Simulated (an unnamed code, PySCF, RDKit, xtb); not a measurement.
# C2H8N2Zn: ranking a sample of isomers

A sample of isomers of C2H8N2Zn is drawn. Aim: find which of them has the lowest free energy at 298.15 K, then its properties. The sample is small against all isomers, and the most stable one of this formula need not be in it. One structure proposed beforehand is put among the starts (marked given), to see whether the search confirms or beats it.

Plan: many cheap relaxations first (GFN2-xTB), then density-functional screening, relaxation at PBE0-D4/def2-SVP, vibrations (at GFN2-xTB) and a final energy. The numbers are computed, not measured.

1 further run of the same task is left out (set aside as unsound or not needed).

### Step 1. Possible bonding patterns

Isomers were drawn by moving bonds and hydrogen atoms under normal valences; this is a sample, not all of them. O–O, O–halogen and N–halogen bonds and N–N–N chains are not drawn. That gives 1 candidate.

```csv
label,SMILES,spin
c578,C[N](C)[Zn][NH2],singlet
```

Candidates are built by distance geometry, with a force field where one applies, in up to four conformers (letters a to d). 6 more come from a given structure, shaken or with two atoms exchanged.

### Step 2. Cheap relaxation of all starts

All 10 starts are relaxed the same way. One of them, c128 (given structure with two atoms exchanged), in full:

The input, start.xyz:

```xyz
13
c128
C     -1.234790    -0.976590     0.009240
C      0.334900     1.352030     0.199550
N      0.116030    -0.481260    -0.145090
N      0.028440     3.039670    -0.519030
Zn     1.072040    -1.491580     0.247700
H     -1.451190    -1.322400     1.032290
H     -1.382310    -1.828770    -0.665370
H     -1.950140    -0.199230    -0.261650
H      0.939720    -1.829410     1.287600
H      2.085960    -1.113610     0.127130
H      0.951510    -2.367210    -0.402370
H     -0.326990     3.764070     0.090380
H      0.816820     3.454300    -1.000370
```

Launch:

```sh
$ xtb start.xyz --gfn 2 --opt --uhf 2
```

Output (excerpt; [...] marks lines left out):

```text
* xtb version 6.7.1
[...]
          :  # basis functions                  28          :
[...]
          :  # electrons                        28          :
[...]
          :  Hamiltonian                  GFN2-xTB          :
[...]
          :  net charge                          0          :
          :  unpaired electrons                  2          :
[...]
   *** convergence criteria satisfied after 32 iterations ***
[...]
   *** GEOMETRY OPTIMIZATION CONVERGED AFTER 42 ITERATIONS ***
[...]
   *** convergence criteria satisfied after 3 iterations ***
[...]
         ::                     SUMMARY                     ::
         :::::::::::::::::::::::::::::::::::::::::::::::::::::
         :: total energy             -14.598396226057 Eh    ::
         :: gradient norm              0.000657916907 Eh/a0 ::
         :: HOMO-LUMO gap              3.537135224463 eV    ::
         ::.................................................::
         :: SCC energy               -14.781715705438 Eh    ::
         :: -> isotropic ES            0.045021693079 Eh    ::
         :: -> anisotropic ES          0.005695005469 Eh    ::
         :: -> anisotropic XC          0.009820395105 Eh    ::
         :: -> dispersion             -0.007265958252 Eh    ::
         :: repulsion energy           0.183319479382 Eh    ::
         :: add. restraining           0.000000000000 Eh    ::
         :: total charge               0.000000000000 e     ::
         :::::::::::::::::::::::::::::::::::::::::::::::::::::
[...]
        15        1.0000           -0.3240136              -8.8169 (HOMO)
        16                         -0.1940263              -5.2797 (LUMO)
[...]
          | TOTAL ENERGY              -14.598396226057 Eh   |
          | GRADIENT NORM               0.000657916907 Eh/α |
          | HOMO-LUMO GAP               3.537135224463 eV   |
           -------------------------------------------------
[...]
```

### Step 3. What the search left

10 of the 10 relaxations converged; 5 ended on a minimum already found. 5 distinct structures remain:

```csv
label,start,SMILES after,spin,energy (kcal/mol),note
c578d,drawn,C[N](C)[Zn][NH2],singlet,0.0,
c597,altered,[CH3][Zn][N]([CH3])[NH2] ‡,singlet,18.1,
c203,altered,C[N](C)[Zn][NH2],triplet,39.9,
c128,altered,[CH3][N][C]([NH2])[ZnH3] ‡,triplet,62.9,
c231,altered,[CH3][C]([NH2])[Zn].[NH3] ‡,triplet,63.6,fell apart
```

‡ marks the bonded skeleton alone, with all bonds drawn single: no Lewis structure was assigned that passes a check against the bond lengths.

GFN2-xTB has no spin polarisation, so it can't rank spin states and is rough for open shells.

### Step 4. Single points on the low minima

A choice of the minima (the low ones first, few conformers of a pattern, up to a cap) and the lowest that fell apart get a single point at r2SCAN-D4/def2-SVP on the tight-binding geometry, and one at HF/STO-3G for comparison. The lowest singlets are also tried as triplets at the same geometry (label ending in t). The first, c578d:

The input, input.yaml:

```yaml
basis:
  gaussian:
    orbitals: def2-SVP
crystal:
  periodic: [false, false, false]
  atoms:
    - {symbol: C, position_ang: [1.367272, -0.914492, 1.276708]}
    - {symbol: C, position_ang: [-0.047567, 0.379584, -0.126277]}
    - {symbol: N, position_ang: [0.773706, 0.386040, 1.064832]}
    - {symbol: "N", position_ang: [1.253662, 3.789035, 1.811704]}
    - {symbol: Zn, position_ang: [1.642728, 2.019766, 1.388626]}
    - {symbol: H, position_ang: [0.567292, -1.650288, 1.422197]}
    - {symbol: H, position_ang: [1.986964, -0.901807, 2.171110]}
    - {symbol: H, position_ang: [1.978429, -1.253342, 0.425992]}
    - {symbol: H, position_ang: [0.502064, 0.065037, -1.027280]}
    - {symbol: H, position_ang: [-0.466702, 1.371823, -0.294839]}
    - {symbol: H, position_ang: [-0.877177, -0.323183, 0.016197]}
    - {symbol: H, position_ang: [1.078064, 3.950737, 2.795788]}
    - {symbol: H, position_ang: [1.892621, 4.518324, 1.524795]}
total_charge: 0
hamiltonian:
  xc: r2scan
  dispersion: d4
scf:
  lower_state_search: off
output:
  orbitals: {seedname: orbitals}
```

Launch:

```sh
$ dft run input.yaml --threads 2 --pin off --max-ram 6090MiB --events-out events.jsonl --progress --plain --runs-dir runs
```

Output (excerpt; [...] marks lines left out):

```text
Warning: RAYON_NUM_THREADS=2 ignored (pool sized by the plan → 2); use --threads N
Functional definition: r2SCAN
  name "r2SCAN"
[...]
1482 factors; their error is unknown
[...]
mean field -53589.48032246 eV, -1969.3770775961 hartree, gradient 8.4e-6 eV, S^2 0.000000; 0 other end points of the search recorded, 0 dependent functions left out
reference -53589.48033661 eV, -1969.3770781160 hartree; 32, 32 occupied and 95, 95 virtual orbitals, 1482 factors
Total energy: -53589.54115235 eV, -1969.3793130531 hartree
Checks for a lower state left out: stability, starts, cluster_reference, orbital_swaps, neighbouring_geometries, increment
```

Run time: 3.3 s. Hardware: 2 threads of Arm Neoverse V2, shared host; peak memory 0.16 GiB.

Relative energies in kcal/mol, each column from its lowest structure that stays in one piece:

```csv
label,SMILES,spin,GFN2-xTB,HF/STO-3G,r2SCAN-D4/def2-SVP
c578d,C[N](C)[Zn][NH2],singlet,0.0,69.2,0.0
c597,[CH3][Zn][N]([CH3])[NH2] ‡,singlet,18.1,104.3,20.9
c231,[CH3][C]([NH2])[Zn].[NH3] ‡,triplet,63.6,3.2,45.7
c203,C[N](C)[Zn][NH2],triplet,39.9,0.0,51.4
c597t,[CH3][Zn][N]([CH3])[NH2] ‡,triplet,–,–,106.3
c128,[CH3][N][C]([NH2])[ZnH3] ‡,triplet,62.9,18.0,109.1
```

‡ marks the bonded skeleton alone, with all bonds drawn single: no Lewis structure was assigned that passes a check against the bond lengths.

### Step 5. Relaxing the best candidates

3 candidates are relaxed at PBE0-D4/def2-SVP (chosen among the lowest in one piece, with other spins of them). The first, c578d:

input.yaml, as its differences from that of step 4:

```diff
@@ -1,4 +1 @@
-basis:
-  gaussian:
-    orbitals: def2-SVP
 crystal:
@@ -19,9 +16,11 @@
     - {symbol: H, position_ang: [1.892621, 4.518324, 1.524795]}
-total_charge: 0
-hamiltonian:
-  xc: r2scan
-  dispersion: d4
+basis:
+  gaussian:
+    orbitals: def2-SVP
 scf:
   lower_state_search: off
-output:
-  orbitals: {seedname: orbitals}
+hamiltonian:
+  xc: pbe0
+  dispersion: d4
+relax:
+  f_tol: 0.006
```

Launch:

```sh
$ dft run input.yaml --threads 2 --pin off --max-ram 6090MiB --events-out events.jsonl --progress --plain --runs-dir runs
```

Output (excerpt; [...] marks lines left out):

```text
Warning: RAYON_NUM_THREADS=2 ignored (pool sized by the plan → 2); use --threads N
[...]
Functional definition: PBE0
  name "PBE0"
[...]
1405 factors; integrals over basis functions are off by at most 4.2e-4 eV
[...]
mean field -53580.07525800 eV, -1969.0314478520 hartree, gradient 7.7e-6 eV, S^2 0.000000; 0 other end points of the search recorded, 0 dependent functions left out
[...]
Atom 9 at    -0.607411     1.164509    -0.625280 Å, force    -0.000833     0.000580    -0.000431 eV/Å
Atom 10 at    -0.970373    -0.445799     0.034673 Å, force     0.000807     0.000119    -0.000852 eV/Å
Atom 11 at     1.115807     4.053590     2.955935 Å, force     0.000384     0.000467    -0.000640 eV/Å
Atom 12 at     2.311718     4.244220     1.850822 Å, force    -0.000156    -0.000529    -0.000166 eV/Å
Dipole moment:     0.161651     0.028408     0.180594 e Å
Checks for a lower state left out: stability, starts, cluster_reference, orbital_swaps, neighbouring_geometries, increment
```

Wall time 39 s (2 threads of Arm Neoverse V2, shared host); peak memory 0.28 GiB.

Energy change by step (eV): 0.0000, -0.1787, -0.2923, -0.3361, -0.3456, -0.3475, -0.3487, -0.3490, -0.3491, -0.3494, -0.3494, -0.3495, -0.3495, -0.3495.

After the run. Bond lengths: C1–N3 1.433 Å, C2–N3 1.434 Å, N3–Zn5 1.811 Å, N4–Zn5 1.811 Å, C1–H6 1.113 Å, C1–H7 1.102 Å, C1–H8 1.113 Å, C2–H9 1.113 Å, C2–H10 1.102 Å, C2–H11 1.113 Å, N4–H12 1.016 Å, N4–H13 1.016 Å. Some angles: C1–N3–C2 113.2°, C1–N3–Zn5 123.6°, C2–N3–Zn5 123.3°, N3–Zn5–N4 175.5°, N3–C1–H6 112.7°, N3–C1–H7 111.6°, N3–C1–H8 112.6°, N3–C2–H9 112.6°, N3–C2–H10 111.6°, N3–C2–H11 112.6°.

### Step 6. Ranking at PBE0-D4/def2-SVP

```csv
label,spin,r2SCAN-D4/def2-SVP (kcal/mol),"PBE0-D4/def2-SVP, relaxed (kcal/mol)",time
c578d,singlet,0.0,0.0,39 s
c597,singlet,20.9,20.3,31 s
c203,triplet,51.4,52.2,2.7 min
```

c578d: Bond lengths: C1–N3 1.433 Å, C2–N3 1.434 Å, N3–Zn5 1.811 Å, N4–Zn5 1.811 Å, C1–H6 1.113 Å, C1–H7 1.102 Å, C1–H8 1.113 Å, C2–H9 1.113 Å, C2–H10 1.102 Å, C2–H11 1.113 Å, N4–H12 1.016 Å, N4–H13 1.016 Å. Some angles: C1–N3–C2 113.2°, C1–N3–Zn5 123.6°, C2–N3–Zn5 123.3°, N3–Zn5–N4 175.5°, N3–C1–H6 112.7°, N3–C1–H7 111.6°, N3–C1–H8 112.6°, N3–C2–H9 112.6°, N3–C2–H10 111.6°, N3–C2–H11 112.6°.

c597: Bond lengths: C2–N3 1.425 Å, N3–N4 1.403 Å, C1–Zn5 1.931 Å, N3–Zn5 1.822 Å, N4–H6 1.027 Å, N4–H7 1.027 Å, C1–H8 1.102 Å, C2–H9 1.114 Å, C2–H10 1.102 Å, C2–H11 1.114 Å, C1–H12 1.101 Å, C1–H13 1.101 Å. Some angles: C2–N3–N4 116.2°, C2–N3–Zn5 136.9°, N4–N3–Zn5 106.9°, C1–Zn5–N3 177.4°, N3–C2–H9 113.0°, N3–C2–H10 110.2°, N3–C2–H11 112.9°, N3–N4–H6 110.7°, N3–N4–H7 110.7°, Zn5–C1–H8 110.7°.

c203: Bond lengths: C1–N3 1.424 Å, C2–N3 1.423 Å, N3–Zn5 2.165 Å, N4–Zn5 1.926 Å, C1–H6 1.109 Å, C1–H7 1.105 Å, C1–H8 1.112 Å, C2–H9 1.108 Å, C2–H10 1.099 Å, C2–H11 1.108 Å, N4–H12 1.022 Å, N4–H13 1.025 Å. Some angles: C1–N3–C2 117.0°, C1–N3–Zn5 113.3°, C2–N3–Zn5 128.2°, N3–Zn5–N4 94.9°, N3–C1–H6 108.7°, N3–C1–H7 114.1°, N3–C1–H8 107.2°, N3–C2–H9 110.6°, N3–C2–H10 110.9°, N3–C2–H11 111.3°.

### Step 7. Harmonic analysis of the finalists

The lowest few in one piece go on as finalists. In this search the thermal terms come from GFN2-xTB at its own nearest minimum. The first, c578d:

The input, start.xyz:

```xyz
13
c578d
C      1.428330    -0.726793     1.256585
C     -0.141501     0.228557    -0.276127
N      0.799222     0.468695     0.778715
N      1.403142     3.817307     2.010024
Zn     1.148213     2.116998     1.441781
H      0.698774    -1.461796     1.664197
H      2.147305    -0.511876     2.064221
H      1.991788    -1.262229     0.460138
H      0.326341    -0.248147    -1.166131
H     -0.607411     1.164509    -0.625280
H     -0.970373    -0.445799     0.034673
H      1.115807     4.053590     2.955935
H      2.311718     4.244220     1.850822
```

Launch:

```sh
$ xtb start.xyz --gfn 2 --ohess tight
```

Output (excerpt; [...] marks lines left out):

```text
[...]
         ::                     SUMMARY                     ::
         :::::::::::::::::::::::::::::::::::::::::::::::::::::
         :: total energy             -14.698623544728 Eh    ::
         :: gradient norm              0.000325074892 Eh/a0 ::
         :: HOMO-LUMO gap              2.323916607470 eV    ::
         ::.................................................::
         :: SCC energy               -14.862600496953 Eh    ::
         :: -> isotropic ES            0.066237523193 Eh    ::
         :: -> anisotropic ES          0.006382177250 Eh    ::
         :: -> anisotropic XC          0.012244741559 Eh    ::
         :: -> dispersion             -0.006597506880 Eh    ::
         :: repulsion energy           0.163976952225 Eh    ::
         :: add. restraining           0.000000000000 Eh    ::
         :: total charge               0.000000000000 e     ::
         :::::::::::::::::::::::::::::::::::::::::::::::::::::
[...]
          | TOTAL ENERGY              -14.698623544728 Eh   |
          | TOTAL ENTHALPY            -14.586843771304 Eh   |
          | TOTAL FREE ENERGY         -14.630312440458 Eh   |
          | GRADIENT NORM               0.000325057760 Eh/α |
[...]
```

### Step 8. Zero-point energy and free-energy terms

As xtb prints them, at 298.15 K, with its own treatment of low modes:

```csv
label,SMILES,spin,lowest mode (cm⁻¹),zero-point (kcal/mol),G − E (kcal/mol)
c578d,C[N](C)[Zn][NH2],singlet,35,64.0,42.9
c597,[CH3][Zn][N]([CH3])[NH2] ‡,singlet,8,63.8,42.2
c203,C[N](C)[Zn][NH2],triplet,60,62.6,41.5
```

‡ marks the bonded skeleton alone, with all bonds drawn single: no Lewis structure was assigned that passes a check against the bond lengths.

### Step 9. The final energy

Each finalist gets a single point at CCSD(T)/def2-SVP + MP2/def2-TZVPP - MP2/def2-SVP.

c578d, CCSD(T)/def2-SVP:

The input, input.yaml:

```yaml
crystal:
  periodic: [false, false, false]
  atoms:
    - symbol: C
      position_ang: [1.428330, -0.726793, 1.256585]
    - symbol: C
      position_ang: [-0.141501, 0.228557, -0.276127]
    - symbol: N
      position_ang: [0.799222, 0.468695, 0.778715]
    - symbol: "N"
      position_ang: [1.403142, 3.817307, 2.010024]
    - symbol: Zn
      position_ang: [1.148213, 2.116998, 1.441781]
    - symbol: H
      position_ang: [0.698774, -1.461796, 1.664197]
    - symbol: H
      position_ang: [2.147305, -0.511876, 2.064221]
    - symbol: H
      position_ang: [1.991788, -1.262229, 0.460138]
    - symbol: H
      position_ang: [0.326341, -0.248147, -1.166131]
    - symbol: H
      position_ang: [-0.607411, 1.164509, -0.625280]
    - symbol: H
      position_ang: [-0.970373, -0.445799, 0.034673]
    - symbol: H
      position_ang: [1.115807, 4.053590, 2.955935]
    - symbol: H
      position_ang: [2.311718, 4.244220, 1.850822]
basis:
  gaussian:
    orbitals: def2-SVP
correlation:
  method: ccsd_t
  frozen_orbitals: {Zn: 5, "N": 1, C: 1, H: 0}
```

Launch:

```sh
$ dft run input.yaml --threads 2 --pin off --max-ram 6090MiB --events-out events.jsonl --progress --plain --runs-dir runs
```

Output (excerpt; [...] marks lines left out):

```text
Warning: RAYON_NUM_THREADS=2 ignored (pool sized by the plan → 2); use --threads N
Functional definition: HF
  name "HF"
[...]
1294 factors; integrals over basis functions are off by at most 1.4e-3 eV
[...]
mean field -53516.31675194 eV, -1966.6883659715 hartree, gradient 1.2e-6 eV, S^2 0.000000; 0 other end points of the search recorded, 0 dependent functions left out
9 core orbitals not correlated: weight in the atoms' cores, before any rotation towards them, 1.000 or more for the frozen orbitals, at most 0.000 for the correlated occupied ones
reference -53516.31675194 eV, -1966.6883659715 hartree; 23, 23 occupied and 95, 95 virtual orbitals, 1294 factors
second order -27.50321046 eV of doubles, -0.00000000 eV of singles
cycle   1  -27.08160389 eV  change    4.2e-1 eV  update   1.3e-1
[...]
cycle  10  -28.05005571 eV  change   -3.0e-5 eV  update   2.8e-5
perturbative correction -0.81346747 eV, -0.0298943783 hartree
Total energy: -53545.18027512 eV, -1967.7490808841 hartree
```

Run time: 36 s. Hardware: 2 threads of Arm Neoverse V2, shared host; peak memory 0.95 GiB.

### Step 10. c578d at MP2/def2-TZVPP

The input, input.yaml:

```yaml
crystal:
  periodic: [false, false, false]
  atoms:
    - {symbol: C, position_ang: [1.428330, -0.726793, 1.256585]}
    - {symbol: C, position_ang: [-0.141501, 0.228557, -0.276127]}
    - {symbol: N, position_ang: [0.799222, 0.468695, 0.778715]}
    - {symbol: N, position_ang: [1.403142, 3.817307, 2.010024]}
    - {symbol: Zn, position_ang: [1.148213, 2.116998, 1.441781]}
    - {symbol: H, position_ang: [0.698774, -1.461796, 1.664197]}
    - {symbol: H, position_ang: [2.147305, -0.511876, 2.064221]}
    - {symbol: H, position_ang: [1.991788, -1.262229, 0.460138]}
    - {symbol: H, position_ang: [0.326341, -0.248147, -1.166131]}
    - {symbol: H, position_ang: [-0.607411, 1.164509, -0.625280]}
    - {symbol: H, position_ang: [-0.970373, -0.445799, 0.034673]}
    - {symbol: H, position_ang: [1.115807, 4.053590, 2.955935]}
    - {symbol: H, position_ang: [2.311718, 4.244220, 1.850822]}
basis:
  gaussian:
    orbitals: def2-TZVPP
total_charge: 0
correlation:
  method: mp2
  frozen_orbitals: {Zn: 5, "N": 1, C: 1, H: 0}
```

Launch:

```sh
$ dft run input.yaml --threads 2 --pin off --max-ram 6090MiB --events-out events.jsonl --progress --plain --runs-dir runs
```

Output (excerpt; [...] marks lines left out):

```text
Warning: RAYON_NUM_THREADS=2 ignored (pool sized by the plan → 2); use --threads N
[... 2 set-up lines as earlier in the session ...]
[...]
1833 factors; integrals over basis functions are off by at most 8.5e-4 eV
[...]
mean field -53528.97187249 eV, -1967.1534330736 hartree, gradient 2.3e-6 eV, S^2 0.000000; 0 other end points of the search recorded, 0 dependent functions left out
9 core orbitals not correlated: weight in the atoms' cores, before any rotation towards them, 1.000 or more for the frozen orbitals, at most 0.000 for the correlated occupied ones
reference -53528.97187249 eV, -1967.1534330736 hartree; 23, 23 occupied and 268, 268 virtual orbitals, 1833 factors
second order -44.46352701 eV of doubles, -0.00000000 eV of singles
Total energy: -53573.43539949 eV, -1968.7874375527 hartree
```

Wall time 9 s (2 threads of Arm Neoverse V2, shared host); peak memory 0.86 GiB.

### Step 11. c597 at CCSD(T)/def2-SVP

The input, input.yaml:

```yaml
crystal:
  periodic: [false, false, false]
  atoms:
    - {symbol: C, position_ang: [-0.393444, 2.876640, -0.459263]}
    - {symbol: C, position_ang: [1.164485, -1.698405, 0.389531]}
    - {symbol: N, position_ang: [0.093051, -0.797415, 0.123925]}
    - {symbol: "N", position_ang: [-1.187535, -1.365123, 0.044069]}
    - {symbol: Zn, position_ang: [-0.102159, 0.992523, -0.153127]}
    - {symbol: H, position_ang: [-1.424862, -1.851367, 0.916621]}
    - {symbol: H, position_ang: [-1.222509, -2.080933, -0.691133]}
    - {symbol: H, position_ang: [-1.448070, 3.071062, -0.711595]}
    - {symbol: H, position_ang: [1.052776, -2.231906, 1.361416]}
    - {symbol: H, position_ang: [2.120281, -1.150720, 0.429870]}
    - {symbol: H, position_ang: [1.272415, -2.486150, -0.391045]}
    - {symbol: H, position_ang: [-0.147789, 3.473303, 0.433409]}
    - {symbol: H, position_ang: [0.223361, 3.248501, -1.292670]}
basis:
  gaussian:
    orbitals: def2-SVP
correlation:
  method: ccsd_t
  frozen_orbitals: {Zn: 5, "N": 1, C: 1, H: 0}
```

Launch:

```sh
$ dft run input.yaml --threads 2 --pin off --max-ram 6090MiB --events-out events.jsonl --progress --plain --runs-dir runs
```

Output (excerpt; [...] marks lines left out):

```text
Warning: RAYON_NUM_THREADS=2 ignored (pool sized by the plan → 2); use --threads N
[... 2 set-up lines as earlier in the session ...]
[...]
1294 factors; integrals over basis functions are off by at most 1.5e-3 eV
[...]
mean field -53515.29544884 eV, -1966.6508337748 hartree, gradient 9.8e-6 eV, S^2 0.000000; 0 other end points of the search recorded, 0 dependent functions left out
9 core orbitals not correlated: weight in the atoms' cores, before any rotation towards them, 1.000 or more for the frozen orbitals, at most 0.000 for the correlated occupied ones
reference -53515.29544884 eV, -1966.6508337748 hartree; 23, 23 occupied and 95, 95 virtual orbitals, 1294 factors
second order -27.56993804 eV of doubles, -0.00000000 eV of singles
cycle   1  -27.17707117 eV  change    3.9e-1 eV  update   1.3e-1
[...]
cycle   9  -28.14200836 eV  change   -8.2e-6 eV  update   4.5e-5
perturbative correction -0.83256836 eV, -0.0305963229 hartree
Total energy: -53544.27002556 eV, -1967.7156298297 hartree
```

Run time: 35 s. Hardware: 2 threads of Arm Neoverse V2, shared host; peak memory 0.94 GiB.

[end of part 1 of 2]
